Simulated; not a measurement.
**Sn3Se: a trial structure relaxed**

Where does Sn3Se go from the start given, anti-ReO3 type (Pm-3m, No. 221)?

Program: an electronic-structure code. Level of theory: DFT PBE, scalar-relativistic, plane waves, PAW. These are calculated values, not measurements.

1 further run of the same task is left out (it didn't finish).

## Step 1: The structure to begin with

Symmetry: Pm-3m, No. 221, cubic system. Conventional cell: a = 5.072 Å, b = 5.072 Å, c = 5.072 Å, α = 90.00°, β = 90.00°, γ = 90.00°. Around Sn (site symmetry 4/mmm) lie 2 Se at 2.54 Å. Se (site symmetry m-3m) has 6 Sn at 2.54 Å as nearest neighbours.

Structure file:

```cif
data_structure
_symmetry_space_group_name_H-M 'Pm-3m'
_symmetry_Int_Tables_number 221
_cell_length_a 5.0719
_cell_length_b 5.0719
_cell_length_c 5.0719
_cell_angle_alpha 90.000
_cell_angle_beta 90.000
_cell_angle_gamma 90.000
_cell_volume 130.47
loop_
_atom_site_label
_atom_site_type_symbol
_atom_site_symmetry_multiplicity
_atom_site_Wyckoff_symbol
_atom_site_fract_x
_atom_site_fract_y
_atom_site_fract_z
_atom_site_occupancy
Sn1 Sn 3 d 0.50000 0.00000 0.00000 1
Se1 Se 1 a 0.00000 0.00000 0.00000 1
```

This is candidate A: anti-ReO3 type (Pm-3m, No. 221).

## Step 2: A first look at the start (candidate A)

Input file input.yaml:

```yaml
crystal:
  lattice:
    - [5.0718889946, 0.0, 0.0]
    - [0.0, 5.0718889946, 0.0]
    - [0.0, 0.0, 5.0718889946]
  atoms:
    - { symbol: Sn, position: [0.5, 0.0, 0.0] }
    - { symbol: Sn, position: [0.0, 0.5, 0.0] }
    - { symbol: Sn, position: [0.0, 0.0, 0.5] }
    - { symbol: Se, position: [0.0, 0.0, 0.0] }
basis:
  ecutwfc: 420
kpoints:
  mp_grid: { grid: [4, 4, 4] }
hamiltonian:
  xc: pbe
scf:
  occupations: { method: gaussian, width: 0.1 }
  lower_state_search: "off"
output:
  forces: true
  stress: true
  eigenvalues: true
```

Launch:

```bash
$ dft run input.yaml --threads 1 --pin off --max-ram 2560MiB --backend cpu --events-out ev --progress --plain --runs-dir out
```

Output, cut to the lines that bear on the results:

```text
Warning: RAYON_NUM_THREADS=1 ignored (pool sized by the plan → 1); use --threads N
[...]
Pseudopotentials: kind: paw
Pseudopotential: Sn, paw, valence charge 14, recommended cutoff 420 eV (normal), Sn.paw
Pseudopotential: Se, paw, valence charge 16, recommended cutoff 420 eV (normal), Se.paw
Functional definition: PBE
[...]
Crystal: 4 atoms, lattice volume = 130.470 Å³
Basis set: ecut = 420 eV, 2517 PW (Γ), exchange–correlation on 72×72×72 points (8 copies of the dense FFT grid, shifted against one another)
Bands: 35, of which v1, the nominal top of the filled ones, is band 29 counted from 1 (28 counted from 0)
Symmetry: 48 space group operations
Space group: Pm-3m (ITA 221), of the structure as read, at distance tolerance 5.1e-5 Å
[...]
SCF converged after 7 iterations
Free energy (F): -23537.182681 eV
[...]
E sigma→0 (E₀):  -23537.169555 eV
Entropy (-TS):   -0.026252 eV (-6.563 meV/atom)
Fermi energy:    8.079682 eV
[...]
--- Forces (eV/Å), atoms counted from 1 ---
  atom   1  Sn     0.00000000    -0.00000000    -0.00000000
  atom   2  Sn     0.00000000    -0.00000000    -0.00000000
  atom   3  Sn     0.00000000     0.00000000    -0.00000000
  atom   4  Se     0.00000000     0.00000000     0.00000000
[...]
--- Stress (GPa, compression-positive) ---
       14.689468      -0.000000      -0.000000
       -0.000000      14.689468      -0.000000
       -0.000000      -0.000000      14.689468
  P = ⅓ Tr σ = 14.6895 GPa (146.895 kbar)
--- Band table (eV; the first three rows and the last of 10) ---
[...]
```

Wall time 3.4 s (1 thread of Arm Neoverse V1, shared host); peak memory 0.37 GiB.

The probe gives pressure 14.7 GPa, largest force 0.00 eV/Å, gap on this mesh none (metal). Stress or forces are large, so a loose relaxation on a coarse mesh comes first.

[end of part 1 of 3]
